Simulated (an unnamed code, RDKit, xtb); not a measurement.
# Isomers of C4H8OSe, a sample narrowed down

Which of a sample of isomers of C4H8OSe is the most stable in the gas at 298.15 K, and what are its properties? The sample is small against all isomers, and the most stable one of this formula need not be in it.

Plan: many cheap relaxations first (GFN2-xTB), then density-functional screening, relaxation at r2SCAN-D4/def2-SVP, vibrations (at GFN2-xTB) and a final energy. The numbers are computed, not measured.

## (1) Possible bonding patterns

Isomers were taken from a list of plausible structures; this is a sample, not all of them. That gives 14 candidates.

```
label                 SMILES     spin
 c178           C[Se]/C=C/CO  singlet
 c204      CC[C@H]([SeH])C=O  singlet
 c225      C[C@H]([SeH])CC=O  singlet
 c489       CO[C@@H]1CC[Se]1  singlet
 c504           [SeH]CC1COC1  singlet
 c548         C=CC[Se@](C)=O  singlet
 c688             CC[Se]CC=O  singlet
 c715           C[Se]CC(C)=O  singlet
 c738  CO[C@@H]1C[C@H]1[SeH]  singlet
 c828          C=C(C[SeH])OC  singlet
 c832          CC(=O)CC[SeH]  singlet
 c922           C=C(OC)[Se]C  singlet
 c927      [SeH][C@@H]1CCOC1  singlet
 c986             C=C[Se]COC  singlet
```

Candidates are built by distance geometry, with a force field where one applies, in up to four conformers (letters a to d).

## (2) Cheap relaxation of all starts

All 43 starts are relaxed the same way. One of them, c922b (taken from a list of plausible isomers, embedded by distance geometry and UFF), in full:

Input file start.xyz:

```xyz
14
c922b
C     -2.250400     2.522262     0.308709
C     -1.788019     2.607872    -0.939525
C     -1.589078     0.120727    -1.192798
C      0.249378     4.432770    -1.217458
O     -1.510462     1.441824    -1.686647
Se    -1.627115     4.302182    -1.777857
H     -2.378700     1.591910     0.861125
H     -2.468979     3.468943     0.821373
H     -1.210156    -0.567774    -1.959443
H     -2.625719    -0.150712    -0.913023
H     -0.935505    -0.020271    -0.340596
H      0.227262     4.444472    -0.111184
H      0.796684     3.571707    -1.629009
H      0.680743     5.395465    -1.567956
```

Command:

```sh
xtb start.xyz --gfn 2 --opt
```

What it wrote (excerpt; [...] marks lines left out):

```text
* xtb version 6.7.1
[...]
          :  # basis functions                  38          :
[...]
          :  # electrons                        36          :
[...]
          :  Hamiltonian                  GFN2-xTB          :
[...]
          :  net charge                          0          :
          :  unpaired electrons                  0          :
[...]
   *** convergence criteria satisfied after 12 iterations ***
[...]
   *** GEOMETRY OPTIMIZATION CONVERGED AFTER 43 ITERATIONS ***
[...]
   *** convergence criteria satisfied after 3 iterations ***
[...]
         ::                     SUMMARY                     ::
         :::::::::::::::::::::::::::::::::::::::::::::::::::::
         :: total energy             -19.841855222853 Eh    ::
         :: gradient norm              0.000861012876 Eh/a0 ::
         :: HOMO-LUMO gap              4.109891540276 eV    ::
         ::.................................................::
         :: SCC energy               -20.062133337463 Eh    ::
         :: -> isotropic ES            0.016702313073 Eh    ::
         :: -> anisotropic ES          0.001892955739 Eh    ::
         :: -> anisotropic XC          0.007385935905 Eh    ::
         :: -> dispersion             -0.009097606219 Eh    ::
         :: repulsion energy           0.220278114610 Eh    ::
         :: add. restraining           0.000000000000 Eh    ::
         :: total charge               0.000000000000 e     ::
         :::::::::::::::::::::::::::::::::::::::::::::::::::::
[...]
        18        2.0000           -0.3541566              -9.6371 (HOMO)
        19                         -0.2031209              -5.5272 (LUMO)
[...]
     #   Z          covCN         q      C6AA      α(0)
     1   6          2.884    -0.150    31.854     9.253
     2   6          2.834     0.161    24.516     8.114
     3   6          3.651     0.037    20.261     6.465
     4   6          3.743    -0.062    21.761     6.655
     5   8          1.738    -0.255    18.223     5.764
     6  34          2.025    -0.173   241.614    27.085
     7   1          0.926     0.042     2.426     2.435
     8   1          0.926     0.052     2.297     2.370
     9   1          0.925     0.063     2.170     2.303
    10   1          0.924     0.045     2.388     2.416
    11   1          0.924     0.044     2.392     2.419
    12   1          0.925     0.065     2.140     2.287
    13   1          0.925     0.068     2.110     2.272
    14   1          0.925     0.064     2.151     2.294
[...]
     #   Z sym  total        # sym  WBO       # sym  WBO       # sym  WBO
 ---------------------------------------------------------------------------
     1   6      3.968 --     2      1.794     8      0.965     7      0.965
                             5      0.122     6      0.101
     2   6      3.922 --     1      1.794     5      1.079     6      1.006
     3   6      3.944 --     9      0.980    10      0.977    11      0.977
                             5      0.970
     4   6      3.983 --     6      1.056    12      0.971    13      0.970
                            14      0.967
     5   8      2.269 --     2      1.079     3      0.970     1      0.122
     6  34      2.355 --     4      1.056     2      1.006     1      0.101
     7   1      0.998 --     1      0.965
     8   1      0.997 --     1      0.965
     9   1      0.996 --     3      0.980
    10   1      0.998 --     3      0.977
[...]
molecular dipole:
                 x           y           z       tot (Debye)
 q only:        0.349      -0.684      -0.227
   full:        0.451      -1.113      -0.307       3.151
molecular quadrupole (traceless):
[...]
          | TOTAL ENERGY              -19.841855222853 Eh   |
          | GRADIENT NORM               0.000861012876 Eh/α |
          | HOMO-LUMO GAP               4.109891540276 eV   |
           -------------------------------------------------
[...]
```

## (3) What the search left

43 of the 43 relaxations converged; 2 ended on a minimum already found. 41 distinct structures remain, the lowest 22 here:

```
label  start       SMILES after     spin  energy (kcal/mol)
c927b  drawn  [SeH][C@@H]1CCOC1  singlet                0.0
c927a  drawn  [SeH][C@@H]1CCOC1  singlet                0.5
c832c  drawn      CC(=O)CC[SeH]  singlet                4.5
c832d  drawn      CC(=O)CC[SeH]  singlet                4.6
c715b  drawn       C[Se]CC(C)=O  singlet                6.7
c832b  drawn      CC(=O)CC[SeH]  singlet                7.1
c489a  drawn   CO[C@@H]1CC[Se]1  singlet                8.4
c715a  drawn       C[Se]CC(C)=O  singlet                9.0
c832a  drawn      CC(=O)CC[SeH]  singlet                9.5
c204b  drawn  CC[C@H]([SeH])C=O  singlet               13.0
c204c  drawn  CC[C@H]([SeH])C=O  singlet               13.5
c204d  drawn  CC[C@H]([SeH])C=O  singlet               13.7
c225c  drawn  C[C@H]([SeH])CC=O  singlet               13.9
c225b  drawn  C[C@H]([SeH])CC=O  singlet               14.1
c225a  drawn  C[C@H]([SeH])CC=O  singlet               14.4
c225d  drawn  C[C@H]([SeH])CC=O  singlet               14.5
c204a  drawn  CC[C@H]([SeH])C=O  singlet               14.7
c688d  drawn         CC[Se]CC=O  singlet               15.9
c504b  drawn       [SeH]CC1COC1  singlet               17.1
c504a  drawn       [SeH]CC1COC1  singlet               17.1
c828c  drawn      C=C(C[SeH])OC  singlet               17.5
c504c  drawn       [SeH]CC1COC1  singlet               18.3
```

## (4) Screening with a density functional

A choice of the minima (the low ones first, few conformers of a pattern, up to a cap) and the lowest that fell apart get a single point at r2SCAN-D4/def2-SVP on the tight-binding geometry, and one at HF/STO-3G for comparison. The lowest singlets are also tried as triplets at the same geometry (label ending in t). Within 30 kcal/mol but not screened, among others: c832b, c832a, c204d, c225a, c225d, c204a, c504c, c688a, c688b, c922b and 10 more. The first, c927b:

Input file input.yaml:

```yaml
crystal:
  periodic: [false, false, false]
  atoms:
    - symbol: C
      position_ang: [-0.638957, 1.323658, -0.353324]
    - symbol: C
      position_ang: [-1.504054, 0.115292, -0.009747]
    - symbol: C
      position_ang: [-2.829753, 0.482318, -0.683886]
    - symbol: C
      position_ang: [-1.154741, 1.679553, -1.745477]
    - symbol: O
      position_ang: [-2.542528, 1.440174, -1.699216]
    - symbol: Se
      position_ang: [1.298210, 1.008032, -0.272196]
    - symbol: H
      position_ang: [1.300482, -0.050159, -1.261491]
    - symbol: H
      position_ang: [-0.821140, 2.145800, 0.345155]
    - symbol: H
      position_ang: [-1.083531, -0.786267, -0.460080]
    - symbol: H
      position_ang: [-1.608986, -0.043672, 1.060403]
    - symbol: H
      position_ang: [-3.318766, -0.385872, -1.137833]
    - symbol: H
      position_ang: [-3.525773, 0.945139, 0.025078]
    - symbol: H
      position_ang: [-0.992314, 2.723165, -2.019237]
    - symbol: H
      position_ang: [-0.680295, 1.035428, -2.503815]
basis:
  gaussian:
    orbitals: def2-SVP
hamiltonian:
  xc: r2scan
  dispersion: d4
scf:
  lower_state_search: off
```

Command:

```sh
dft run input.yaml --threads 4 --pin off --max-ram 7830MiB --events-out events.jsonl --progress --plain --runs-dir runs
```

What it wrote (excerpt; [...] marks lines left out):

```text
Warning: RAYON_NUM_THREADS=4 ignored (pool sized by the plan → 4); use --threads N
Functional definition: r2SCAN
  name "r2SCAN"
[...]
1585 factors; their error is unknown
[...]
mean field -71658.18744394 eV, -2633.3898169008 hartree, gradient 6.8e-6 eV, S^2 0.000000; 0 other end points of the search recorded, 0 dependent functions left out
reference -71658.18745426 eV, -2633.3898172801 hartree; 37, 37 occupied and 105, 105 virtual orbitals, 1585 factors
Total energy: -71658.27448013 eV, -2633.3930154219 hartree
Checks for a lower state left out: stability, starts, cluster_reference, orbital_swaps, neighbouring_geometries, increment
```

Wall time 1.7 s (4 threads of Arm Neoverse V1, shared host); peak memory 0.2 GiB.

Relative energies in kcal/mol, each column from its lowest structure that stays in one piece:

```
 label             SMILES     spin  GFN2-xTB  HF/STO-3G  r2SCAN-D4/def2-SVP
 c832c      CC(=O)CC[SeH]  singlet       4.5       22.7                 0.0
 c715b       C[Se]CC(C)=O  singlet       6.7       19.2                 0.6
 c832d      CC(=O)CC[SeH]  singlet       4.6       27.6                 2.2
 c715a       C[Se]CC(C)=O  singlet       9.0       18.9                 4.3
 c204b  CC[C@H]([SeH])C=O  singlet      13.0       29.6                 5.1
 c688d         CC[Se]CC=O  singlet      15.9       27.4                 7.2
 c204c  CC[C@H]([SeH])C=O  singlet      13.5       29.6                 7.2
 c225c  C[C@H]([SeH])CC=O  singlet      13.9       29.1                 8.5
 c225b  C[C@H]([SeH])CC=O  singlet      14.1       29.6                 9.0
 c688c         CC[Se]CC=O  singlet      18.4       27.1                10.7
 c927b  [SeH][C@@H]1CCOC1  singlet       0.0        0.0                10.8
 c927a  [SeH][C@@H]1CCOC1  singlet       0.5        0.2                11.0
 c489a   CO[C@@H]1CC[Se]1  singlet       8.4       15.5                21.6
 c828c      C=C(C[SeH])OC  singlet      17.5       41.6                22.5
 c504a       [SeH]CC1COC1  singlet      17.1       21.4                30.4
 c504b       [SeH]CC1COC1  singlet      17.1       21.6                30.7
c715bt       C[Se]CC(C)=O  triplet         –          –                76.2
c832ct      CC(=O)CC[SeH]  triplet         –          –                86.6
```

Measured from c832c, GFN2-xTB misplaces c504b by 18 kcal/mol against r2SCAN-D4/def2-SVP, so minima dropped on its energies alone could hide the lowest isomer.

## (5) Third filter: density-functional geometries

6 candidates are relaxed at r2SCAN-D4/def2-SVP (chosen among the lowest in one piece, one conformer a pattern). The first, c832c:

Input file input.yaml:

```yaml
crystal:
  periodic: [false, false, false]
  atoms:
    - {symbol: C, position_ang: [-1.486270, 1.844993, 1.226572]}
    - {symbol: C, position_ang: [-0.855688, 2.269776, -0.071733]}
    - {symbol: C, position_ang: [-1.685531, 1.982745, -1.305944]}
    - {symbol: C, position_ang: [-1.005470, 2.434409, -2.586382]}
    - {symbol: O, position_ang: [0.216128, 2.818747, -0.129040]}
    - {symbol: Se, position_ang: [-0.748355, 4.389259, -2.682221]}
    - {symbol: H, position_ang: [-1.934450, 0.858510, 1.142494]}
    - {symbol: H, position_ang: [-2.273759, 2.555365, 1.476195]}
    - {symbol: H, position_ang: [-0.746485, 1.855327, 2.022751]}
    - {symbol: H, position_ang: [-2.652395, 2.479611, -1.188923]}
    - {symbol: H, position_ang: [-1.874442, 0.906463, -1.353199]}
    - {symbol: H, position_ang: [-0.019074, 1.981256, -2.687257]}
    - {symbol: H, position_ang: [-1.611462, 2.182366, -3.458466]}
    - {symbol: H, position_ang: [0.248947, 4.438852, -1.652136]}
basis:
  gaussian:
    orbitals: def2-SVP
total_charge: 0
hamiltonian:
  xc: {name: r2SCAN}
  dispersion: d4
scf:
  lower_state_search: off
relax:
  f_tol: 0.006
```

Command:

```sh
dft run input.yaml --threads 4 --pin off --max-ram 7830MiB --events-out events.jsonl --progress --plain --runs-dir runs
```

What it wrote (excerpt; [...] marks lines left out):

```text
Warning: RAYON_NUM_THREADS=4 ignored (pool sized by the plan → 4); use --threads N
[...]
[... 2 set-up lines as earlier in the session ...]
[...]
1585 factors; their error is unknown
[...]
mean field -71658.65725340 eV, -2633.4070820801 hartree, gradient 8.5e-6 eV, S^2 0.000000; 0 other end points of the search recorded, 0 dependent functions left out
[...]
reference -71658.65726364 eV, -2633.4070824564 hartree; 37, 37 occupied and 105, 105 virtual orbitals, 1585 factors
relax step   1: F+E_penalty+E_count = -71658.74204588 eV  Δ(F+E_penalty+E_count) = +0.000e0 eV  max|allowed force component| = 8.653e-1 eV/Å  Δτ_max = 0.0000 Å  (18 SCF iters, accepted)
[...]
relax step   4: F+E_penalty+E_count = -71658.82930111 eV  Δ(F+E_penalty+E_count) = -3.523e-3 eV  max|allowed force component| = 7.907e-2 eV/Å  Δτ_max = 0.0267 Å  (22 SCF iters, accepted)
[...]
Atom 5 at    -0.914079     4.444727    -2.663730 Å, force     0.001061    -0.000555     0.000099 eV/Å
Atom 6 at    -2.139110     0.997684     1.205261 Å, force    -0.000408     0.000516    -0.000084 eV/Å
Atom 7 at    -2.173773     2.750380     1.453850 Å, force    -0.000317     0.001798     0.000356 eV/Å
Atom 8 at    -0.767916     1.818677     2.052981 Å, force     0.000973    -0.000956     0.000120 eV/Å
Atom 9 at    -2.653837     2.357319    -1.170428 Å, force     0.001047    -0.000541     0.000883 eV/Å
Atom 10 at    -1.790428     0.841105    -1.414417 Å, force     0.002335     0.001974    -0.001491 eV/Å
Atom 11 at     0.028314     2.098458    -2.694698 Å, force    -0.000064    -0.001038     0.001608 eV/Å
Atom 12 at    -1.570394     2.187486    -3.479588 Å, force     0.001281     0.000027     0.000700 eV/Å
Atom 13 at     0.159648     4.534610    -1.663839 Å, force    -0.000123     0.000586    -0.000918 eV/Å
Dipole moment:    -0.440324    -0.436954     0.192211 e Å
Checks for a lower state left out: stability, starts, cluster_reference, orbital_swaps, neighbouring_geometries, increment
```

Wall time 28 s (4 threads of Arm Neoverse V1, shared host); peak memory 0.21 GiB.

Energy change by step (eV): 0.0000, -0.0627, -0.0837, -0.0873, -0.0897, -0.0905, -0.0924, -0.0934, -0.0941, -0.0942, -0.0942, -0.0944, -0.0944.

After the run. Bond lengths: C1–C2 1.509 Å, C2–C3 1.521 Å, C3–C4 1.517 Å, C2–O5 1.214 Å, C4–Se6 1.970 Å, C1–H7 1.101 Å, C1–H8 1.104 Å, C1–H9 1.098 Å, C3–H10 1.104 Å, C3–H11 1.110 Å, C4–H12 1.099 Å, C4–H13 1.100 Å, Se6–H14 1.470 Å. Some angles: C1–C2–C3 116.3°, C1–C2–O5 122.2°, C3–C2–O5 121.6°, C2–C3–C4 113.7°, C3–C4–Se6 113.9°, C2–C1–H7 111.8°, C2–C1–H8 108.4°, C2–C1–H9 110.2°, C2–C3–H10 109.4°, C2–C3–H11 106.0°.

## (6) The relaxed candidates

```
label     spin  r2SCAN-D4/def2-SVP (kcal/mol)  r2SCAN-D4/def2-SVP, relaxed (kcal/mol)  time
c832c  singlet                            0.0                                     0.0  28 s
c715b  singlet                            0.6                                     1.7  26 s
c204b  singlet                            5.1                                     5.8  26 s
c688d  singlet                            7.2                                     8.2  24 s
c225c  singlet                            8.5                                     9.6  24 s
c927b  singlet                           10.8                                    12.1  22 s
```

c832c: Bond lengths: C1–C2 1.509 Å, C2–C3 1.521 Å, C3–C4 1.517 Å, C2–O5 1.214 Å, C4–Se6 1.970 Å, C1–H7 1.101 Å, C1–H8 1.104 Å, C1–H9 1.098 Å, C3–H10 1.104 Å, C3–H11 1.110 Å, C4–H12 1.099 Å, C4–H13 1.100 Å, Se6–H14 1.470 Å. Some angles: C1–C2–C3 116.3°, C1–C2–O5 122.2°, C3–C2–O5 121.6°, C2–C3–C4 113.7°, C3–C4–Se6 113.9°, C2–C1–H7 111.8°, C2–C1–H8 108.4°, C2–C1–H9 110.2°, C2–C3–H10 109.4°, C2–C3–H11 106.0°.

c715b: Bond lengths: C2–C3 1.512 Å, C3–C4 1.511 Å, C3–O5 1.217 Å, C1–Se6 1.950 Å, C2–Se6 1.972 Å, C1–H7 1.099 Å, C1–H8 1.099 Å, C1–H9 1.099 Å, C2–H10 1.100 Å, C2–H11 1.101 Å, C4–H12 1.101 Å, C4–H13 1.098 Å, C4–H14 1.104 Å. Some angles: C2–C3–C4 116.8°, C2–C3–O5 120.6°, C4–C3–O5 122.6°, C3–C2–Se6 107.3°, C1–Se6–C2 96.7°, C3–C2–H10 110.9°, C3–C2–H11 113.3°, Se6–C2–H10 108.9°, Se6–C2–H11 105.4°, C3–C4–H12 111.2°.

c204b: Bond lengths: C1–C2 1.522 Å, C2–C3 1.519 Å, C3–C4 1.511 Å, C4–O5 1.208 Å, C3–Se6 1.992 Å, C1–H7 1.101 Å, C1–H8 1.103 Å, C1–H9 1.100 Å, C2–H10 1.106 Å, C2–H11 1.103 Å, C3–H12 1.106 Å, Se6–H13 1.474 Å, C4–H14 1.122 Å. Some angles: C1–C2–C3 114.6°, C2–C3–C4 114.2°, C2–C3–Se6 115.0°, C4–C3–Se6 103.8°, C3–C4–O5 123.5°, C1–C2–H10 110.2°, C1–C2–H11 111.2°, C3–C2–H10 106.6°, C3–C2–H11 108.6°, C2–C1–H7 111.3°.

c688d: Bond lengths: C1–C2 1.517 Å, C3–C4 1.497 Å, C4–O5 1.211 Å, C2–Se6 1.970 Å, C3–Se6 1.973 Å, C1–H7 1.100 Å, C1–H8 1.101 Å, C1–H9 1.103 Å, C2–H10 1.102 Å, C2–H11 1.101 Å, C3–H12 1.101 Å, C3–H13 1.099 Å, C4–H14 1.123 Å. Some angles: C1–C2–Se6 114.8°, C3–C4–O5 123.6°, C4–C3–Se6 104.9°, C2–Se6–C3 98.1°, C1–C2–H10 112.1°, C1–C2–H11 111.3°, Se6–C2–H10 102.5°, Se6–C2–H11 108.0°, C2–C1–H7 110.8°, C2–C1–H8 111.9°.

## (7) Harmonic analysis of the finalists

The lowest few in one piece go on as finalists (c927b drops out). In this search the thermal terms come from GFN2-xTB at its own nearest minimum. The first, c832c:

Input file start.xyz:

```xyz
14
c832c
C     -1.505385     1.897549     1.243794
C     -0.809736     2.149863    -0.071804
C     -1.644023     1.937824    -1.325557
C     -0.997450     2.477828    -2.586939
O      0.349862     2.504171    -0.132175
Se    -0.914079     4.444727    -2.663730
H     -2.139110     0.997684     1.205261
H     -2.173773     2.750380     1.453850
H     -0.767916     1.818677     2.052981
H     -2.653837     2.357319    -1.170428
H     -1.790428     0.841105    -1.414417
H      0.028314     2.098458    -2.694698
H     -1.570394     2.187486    -3.479588
H      0.159648     4.534610    -1.663839
```

Command:

```sh
xtb start.xyz --gfn 2 --ohess tight
```

What it wrote (excerpt; [...] marks lines left out):

```text
* xtb version 6.7.1
[...]
          :  # basis functions                  38          :
[...]
          :  # electrons                        36          :
[...]
          :  Hamiltonian                  GFN2-xTB          :
[...]
          :  net charge                          0          :
          :  unpaired electrons                  0          :
[...]
   *** convergence criteria satisfied after 12 iterations ***
[...]
   *** GEOMETRY OPTIMIZATION CONVERGED AFTER 16 ITERATIONS ***
[...]
   *** convergence criteria satisfied after 3 iterations ***
[...]
         ::                     SUMMARY                     ::
         :::::::::::::::::::::::::::::::::::::::::::::::::::::
         :: total energy             -19.866728633622 Eh    ::
         :: gradient norm              0.000215698771 Eh/a0 ::
         :: HOMO-LUMO gap              2.730074129629 eV    ::
         ::.................................................::
         :: SCC energy               -20.078813388285 Eh    ::
         :: -> isotropic ES            0.028273852112 Eh    ::
         :: -> anisotropic ES          0.001051927684 Eh    ::
         :: -> anisotropic XC          0.007991861720 Eh    ::
         :: -> dispersion             -0.008987886552 Eh    ::
         :: repulsion energy           0.212084754663 Eh    ::
         :: add. restraining           0.000000000000 Eh    ::
         :: total charge              -0.000000000000 e     ::
         :::::::::::::::::::::::::::::::::::::::::::::::::::::
[...]
        18        2.0000           -0.3654852              -9.9454 (HOMO)
        19                         -0.2651565              -7.2153 (LUMO)
[...]
molecular dipole:
                 x           y           z       tot (Debye)
 q only:       -0.729      -1.043       0.622
   full:       -0.927      -1.467       0.707       4.763
molecular quadrupole (traceless):
[...]
          | TOTAL ENERGY              -19.866728633623 Eh   |
          | TOTAL ENTHALPY            -19.750184961036 Eh   |
          | TOTAL FREE ENERGY         -19.793009918007 Eh   |
          | GRADIENT NORM               0.000215900657 Eh/α |
[...]
```

## (8) Thermal terms of the finalists

As xtb prints them, at 298.15 K, with its own treatment of low modes:

```
label             SMILES     spin  lowest mode (cm⁻¹)  zero-point (kcal/mol)  G − E (kcal/mol)
c832c      CC(=O)CC[SeH]  singlet                  46                   67.4              46.3
c715b       C[Se]CC(C)=O  singlet                  65                   68.4              46.9
c204b  CC[C@H]([SeH])C=O  singlet                  64                   67.3              46.1
c688d         CC[Se]CC=O  singlet                  46                   68.7              47.4
c225c  C[C@H]([SeH])CC=O  singlet                  60                   67.2              45.9
```

(Part 1 of 2 ends here.)
